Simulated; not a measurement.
# TiCrB4: the cost of one run

Method: DFT PBE, scalar-relativistic, plane waves, PAW.

1 further run of the same task is left out (set aside as unsound or not needed).

### Step 1. The starting structure

The structure is tetragonal, space group P4mm (No. 99). The conventional cell has a = 3.993 Å, b = 3.993 Å, c = 4.302 Å, α = 90.00°, β = 90.00°, γ = 90.00°. Ti (site symmetry 4mm) has 1 Cr at 1.94 Å as nearest neighbours. Around Cr (site symmetry 4mm) lie 1 Ti at 1.94 Å and 8 B at 2.25 Å. Around B (site symmetry m) lie 3 B at 1.61 to 1.68 Å and 2 Cr at 2.25 Å.

Structure file:

```cif
data_structure
_symmetry_space_group_name_H-M 'P4mm'
_symmetry_Int_Tables_number 99
_cell_length_a 3.9927
_cell_length_b 3.9927
_cell_length_c 4.3025
_cell_angle_alpha 90.000
_cell_angle_beta 90.000
_cell_angle_gamma 90.000
_cell_volume 68.59
loop_
_atom_site_label
_atom_site_type_symbol
_atom_site_symmetry_multiplicity
_atom_site_Wyckoff_symbol
_atom_site_fract_x
_atom_site_fract_y
_atom_site_fract_z
_atom_site_occupancy
Ti1 Ti 1 a 0.00000 0.00000 0.10463 1
Cr1 Cr 1 a 0.00000 0.00000 0.65386 1
B1 B 4 f 0.79788 0.50000 0.50462 1
```

The cell was relaxed beforehand at this level, from a generated guess; it is a trial structure. At a tolerance of 0.05 Å it has space group P4mm (No. 99); it has 11.43 Å³/atom, an uncorrected energy of +0.35 eV/atom over the elements.

### Step 2. Static run: bands, density of states and charges

Contents of input.yaml:

```yaml
crystal:
  lattice:
    - [3.9927042542, 0.0, 0.0]
    - [0.0, 3.9927042542, 0.0]
    - [0.0, 0.0, 4.3024793311]
  atoms:
    - { symbol: Ti, position: [0.0, 0.0, 0.1046319678] }
    - { symbol: Cr, position: [0.0, 0.0, 0.6538595936] }
    - { symbol: B, position: [0.7978757847, 0.5, 0.5046204371] }
    - { symbol: B, position: [0.2021242153, 0.5, 0.5046204371] }
    - { symbol: B, position: [0.5, 0.7978757847, 0.5046204371] }
    - { symbol: B, position: [0.5, 0.2021242153, 0.5046204371] }
basis:
  ecutwfc: 420
kpoints:
  mp_grid: { grid: [10, 10, 10] }
  band_path:
    path:
      - [[0.0, 0.0, 0.0], [0.0, 0.5, 0.0], [0.5, 0.5, 0.0], [0.0, 0.0, 0.0], [0.0, 0.0, 0.5], [0.0, 0.5, 0.5], [0.5, 0.5, 0.5], [0.0, 0.0, 0.5]]
      - [[0.0, 0.5, 0.0], [0.0, 0.5, 0.5]]
      - [[0.5, 0.5, 0.0], [0.5, 0.5, 0.5]]
    npoints: 14
hamiltonian:
  xc: pbe
scf:
  occupations: { method: gaussian, width: 0.1 }
  n_extra_bands: 15
output:
  forces: true
  stress: true
  eigenvalues: true
  populations: true
  dos: { projected: true, de: 0.02, nscf_kmesh: { grid: [12, 12, 12] } }
  bader: true
  write_density: true
  write_potential: true
  elf: true
  volumetric_format: npy
```

Run with:

```console
dft run input.yaml --threads 1 --pin off --max-ram 2560MiB --backend cpu --events-out ev --progress --plain --runs-dir out
```

**Question.** How long does this run take on 1 thread of Intel Xeon at 2.70GHz, shared host, and how much memory does it need?

About 1.8 min, with a peak of 0.61 GiB.
